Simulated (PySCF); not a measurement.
# C₆H₇O₂S−: runs on many settings, part 2 of 2

PySCF 2.14.0. Atoms count from 0. The steps go on from the part before.

## 5. Shielding tensors: B3LYP/STO-3G in chloroform

Job settings and geometry (Å):

```
{"job": {"kind": "nmr", "xc": "B3LYP", "basis": "STO-3G", "solvent": "chloroform", "pop": true}, "charge": -1, "multiplicity": 1}
C      2.109287    -0.618557    -0.482295
O      1.851329     0.132992     0.670127
C      0.759989     1.052423     0.488673
C     -0.548196     0.419323     0.151767
C     -1.346490    -0.287738     1.080191
C     -2.485604    -0.804453     0.570217
S     -2.658402    -0.445998    -1.128527
C     -1.046380     0.467733    -1.143436
O     -0.628899     0.985597    -2.178072
H      2.412212     0.029007    -1.316855
H      1.223243    -1.182377    -0.795458
H      2.918752    -1.308774    -0.238933
H      0.714340     1.584317     1.446332
H      1.027941     1.760195    -0.310940
H     -1.058691    -0.399245     2.116059
H     -3.252031    -1.375499     1.059739
```

Method: GIAO B3LYP/STO-3G NMR shielding, non-relativistic, IEF-PCM chloroform.

Standard output:

```text
coarse grid: 14656 points
cycle   1  E = -771.9840671936  dE =  1.599e+00  |g| = 6.778e-01  |ddm| = 5.708e+00
cycle   2  E = -771.2422058882  dE =  7.419e-01  |g| = 1.811e+00  |ddm| = 3.196e+00
cycle   3  E = -772.1419574329  dE = -8.998e-01  |g| = 2.210e-01  |ddm| = 2.397e+00
cycle   4  E = -772.1550750271  dE = -1.312e-02  |g| = 9.466e-02  |ddm| = 4.722e-01
cycle   5  E = -772.1584523103  dE = -3.377e-03  |g| = 1.456e-02  |ddm| = 1.737e-01
cycle   6  E = -772.1585159389  dE = -6.363e-05  |g| = 5.147e-03  |ddm| = 2.825e-02
cycle   7  E = -772.1585245378  dE = -8.599e-06  |g| = 1.760e-03  |ddm| = 9.238e-03
final grid: 139016 points
cycle   8  E = -772.1048252805  dE =  1.360e-06  |g| = 6.478e-03  |ddm| = 1.698e-02
cycle   9  E = -772.1048002801  dE =  2.500e-05  |g| = 1.097e-02  |ddm| = 2.364e-02
cycle  10  E = -772.1048379763  dE = -3.770e-05  |g| = 1.471e-03  |ddm| = 1.599e-02
cycle  11  E = -772.1048386791  dE = -7.028e-07  |g| = 1.991e-04  |ddm| = 2.353e-03
cycle  12  E = -772.1048386921  dE = -1.296e-08  |g| = 6.369e-05  |ddm| = 4.091e-04
cycle  13  E = -772.1048386935  dE = -1.462e-09  |g| = 1.251e-05  |ddm| = 1.196e-04
cycle  14  E = -772.1048386936  dE = -5.593e-11  |g| = 3.024e-06  |ddm| = 2.286e-05
converged SCF energy = -772.1048386936

GIAO shielding tensors (ppm)
atom      isotropic    diamagn.    paramagn.     s11        s22        s33       span
  0 C      188.015     248.192     -60.177    164.033    171.517    228.496     64.463
  1 O      356.656     373.488     -16.832    321.048    345.998    402.922     81.874
  2 C      174.374     248.072     -73.698    142.319    168.124    212.680     70.361
  3 C      163.723     257.131     -93.407    134.361    161.997    194.811     60.450
  4 C      132.001     256.850    -124.849     63.351    135.227    197.423    134.072
  5 C      143.285     260.173    -116.887     82.082    153.004    194.770    112.688
  6 S      509.906    1045.289    -535.383    263.344    595.840    670.533    407.188
  7 C      107.152     262.844    -155.692     49.703    132.547    139.206     89.503
  8 O       34.975     386.843    -351.868   -315.825     26.065    394.683    710.508
  9 H       31.971      31.746       0.224     27.463     29.982     38.467     11.004
 10 H       31.607      33.861      -2.254     26.342     33.532     34.947      8.605
 11 H       31.622      30.124       1.498     27.187     28.225     39.453     12.265
 12 H       30.742      31.897      -1.154     25.901     28.967     37.359     11.458
 13 H       31.067      33.363      -2.296     26.542     30.099     36.561     10.020
 14 H       28.548      33.867      -5.319     25.294     29.764     30.588      5.294
 15 H       29.221      31.908      -2.687     26.418     28.169     33.074      6.656
```

Run time: 16 s. Hardware: 1 thread of AMD EPYC, shared host; peak memory 0.52 GiB.

No reference compound was run at this level, so shieldings alone are listed. Atoms listed in one row are averaged.

| atoms | environment | σ (ppm) |
| --- | --- | --- |
| C7 | substituted aromatic carbon next to the ring sulfur | 107.2 |
| C4 | aromatic CH | 132.0 |
| C5 | aromatic CH next to the ring sulfur | 143.3 |
| C3 | substituted aromatic carbon | 163.7 |
| C2 | sp3 CH2 bonded to O, on an aromatic ring | 174.4 |
| C0 | methyl carbon bonded to O | 188.0 |
| H14 | hydrogen on an aromatic CH | 28.55 |
| H15 | hydrogen on an aromatic CH next to the ring sulfur | 29.22 |
| H12, H13 | hydrogen on an sp3 CH2 bonded to O, on an aromatic ring | 30.90 |
| H9, H10, H11 | hydrogen on a methyl carbon bonded to O | 31.73 |
| O8 | oxygen bonded to C | 35.0 |
| O1 | ether oxygen | 356.7 |
| S6 | aromatic ring sulfur | 510 |

The run also stored atomic charges by several schemes (e):

```
atoms  Mulliken    IAO  Hirshfeld  ESP fit
   C0     -0.13  -0.26       0.03    -0.24
   O1     -0.25  -0.25      -0.19    -0.16
   C2     -0.06  -0.14       0.05    -0.26
   C3     -0.15  -0.25      -0.18    -0.08
   C4     -0.15  -0.21      -0.11    -0.29
   C5     -0.28  -0.37      -0.16    -0.20
   S6      0.03   0.11      -0.08    -0.19
   C7     -0.01  -0.01       0.01     0.24
   O8     -0.36  -0.37      -0.33    -0.46
```

Mayer bond orders: C0–O1 1.02, O1–C2 0.92, C2–C3 1.02, C3–C4 1.24, C4–C5 1.63, C5–S6 1.08, S6–C7 0.86, C7–O8 1.70, C7–C3 1.26.

Ring of atoms C3, C4, C5, S6, C7: NICS(0) -8.5, NICS(1) -5.5, NICS(1)zz -9.1 ppm (means of both faces).

## 6. Ultraviolet spectrum: LC-wPBE/MINI

Settings changed since step 5:

```diff
@@ -1,2 +1,2 @@
-{"job": {"kind": "nmr", "xc": "B3LYP", "basis": "STO-3G", "solvent": "chloroform", "pop": true}, "charge": -1, "multiplicity": 1}
+{"job": {"kind": "uv", "xc": "LC-wPBE", "basis": "MINI", "nstates": 3, "ntriplets": 0, "tda": true, "grid": 0, "scf": {"max_cycle": 53}}, "charge": -1, "multiplicity": 1}
 C      2.109287    -0.618557    -0.482295
```

With the program's defaults for keys left out, this is: TDA LC-wPBE/MINI, vertical, gas phase, core orbitals frozen in the response.

Standard output:

```text
final grid: 14656 points
cycle   1  E = -775.9717380333  dE =  2.127e+00  |g| = 7.120e-01  |ddm| = 6.590e+00
cycle   2  E = -775.9294453923  dE =  4.229e-02  |g| = 9.557e-01  |ddm| = 2.499e+00
cycle   3  E = -776.1662625206  dE = -2.368e-01  |g| = 1.037e-01  |ddm| = 1.405e+00
cycle   4  E = -776.1696602493  dE = -3.398e-03  |g| = 3.709e-02  |ddm| = 2.202e-01
cycle   5  E = -776.1701886382  dE = -5.284e-04  |g| = 5.360e-03  |ddm| = 7.833e-02
cycle   6  E = -776.1702184485  dE = -2.981e-05  |g| = 2.392e-03  |ddm| = 2.296e-02
cycle   7  E = -776.1702252324  dE = -6.784e-06  |g| = 1.231e-03  |ddm| = 1.090e-02
cycle   8  E = -776.1702270207  dE = -1.788e-06  |g| = 3.865e-04  |ddm| = 7.414e-03
cycle   9  E = -776.1702271436  dE = -1.229e-07  |g| = 1.415e-04  |ddm| = 1.684e-03
cycle  10  E = -776.1702271611  dE = -1.745e-08  |g| = 3.340e-05  |ddm| = 6.954e-04
cycle  11  E = -776.1702271624  dE = -1.305e-09  |g| = 1.717e-05  |ddm| = 1.581e-04
cycle  12  E = -776.1702271627  dE = -2.669e-10  |g| = 5.296e-06  |ddm| = 8.754e-05
converged SCF energy = -776.1702271627

Static polarisability (au): isotropic 54.997, principal 28.031 62.569 74.390

Singlet excitations
state   eV       nm        f      main configurations
  1   5.2411    236.6   0.00045   H-1->L 0.75, H-1->L+1 0.19
  2   5.5141    224.8   0.09111   H->L 0.78, H-1->L+2 0.14
  3   6.0224    205.9   0.00020   H->L+2 0.84, H->L+1 0.11
```

It took 16 s on 1 thread of AMD EPYC, shared host; peak memory 0.53 GiB.

The run ended normally, but its values are not to be used for the molecule: grid level 0 is too coarse; the basis MINI is minimal. Its HOMO lies at -3.55 eV, against -0.59 eV in step 4 (PBE0/def2-SVPD), a different level, so the two don't compare directly.

## 7. Side by side: spin-spin couplings

Couplings (Hz), each a mean over the pairs like the one named, with basis size and wall time:

| run | C5–H15 | C2–H12 | C4–H14 | C0–H9 | H12–H13 | H9–H10 | O1–H12 | functions | time |
| --- | --- | --- | --- | --- | --- | --- | --- | --- | --- |
| PBE0/pcseg-1 | 172.6 | 153.8 | 150.6 | 140.9 | -10.6 | -9.3 | -9.4 | 165 | 47 s |
| PW91/6-31G | 172.5 | 156.2 | 148.1 | 143.7 | -14.4 | -13.6 | -10.9 | 99 | 44 s |

## 8. Summary of results

What follows sums up all 2 parts.

| quantity | value |
| --- | --- |
| largest coupling of the table (PBE0/pcseg-1) | ¹J(C,H) C5–H15, 172.6 Hz |
| lowest singlet (PBE0/def2-SVPD) | 3.72 eV (333 nm), f = 0.001 |
| brightest single state of those computed | state 5, 4.52 eV, f = 0.040 |
| shieldings of C, H (B3LYP/STO-3G, chloroform) | C7 107.2, C4 132.0, C5 143.3, C3 163.7, C2 174.4, C0 188.0, H14 28.5, H15 29.2 ppm and more |
| range of J(C5,H15), mean over like pairs | 172.5 to 172.6 Hz |
| property runs in this session | 5, of which 0 failed and 2 gave unsound results |

What this shows: A minimal basis gives no usable values, so read them as a test of settings alone. Of the pairs tabulated at PBE0/pcseg-1, C5–H15 couples most strongly (172.6 Hz; Fermi contact 171.4 Hz). Couplings across rotatable bonds belong to this one conformer; where others are populated, the observed values are averages. The first singlet state (HOMO→LUMO+1 0.59, HOMO→LUMO 0.38) lies at 3.72 eV and is weak; of the 12 states computed, the strongest absorption comes from state 5 at 4.52 eV. The lowest singlet lies above −ε(HOMO); no detachment energy was computed, so the anion's states may not be bound. At B3LYP/STO-3G: Shielding is most anisotropic at O8 (span 711 ppm, paramagnetic term -352 ppm). The coupling C5–H15, as a mean over pairs of its kind, runs from 172.5 Hz (PW91/6-31G) to 172.6 Hz (PBE0/pcseg-1). Couplings from bases without tight functions are rough. At PW91/6-31G the HOMO lies above zero (+0.96 eV), as often for anions in the gas phase: self-interaction error lifts it, or the electron is held by the finite basis alone; counter-ions and solvent are missing.
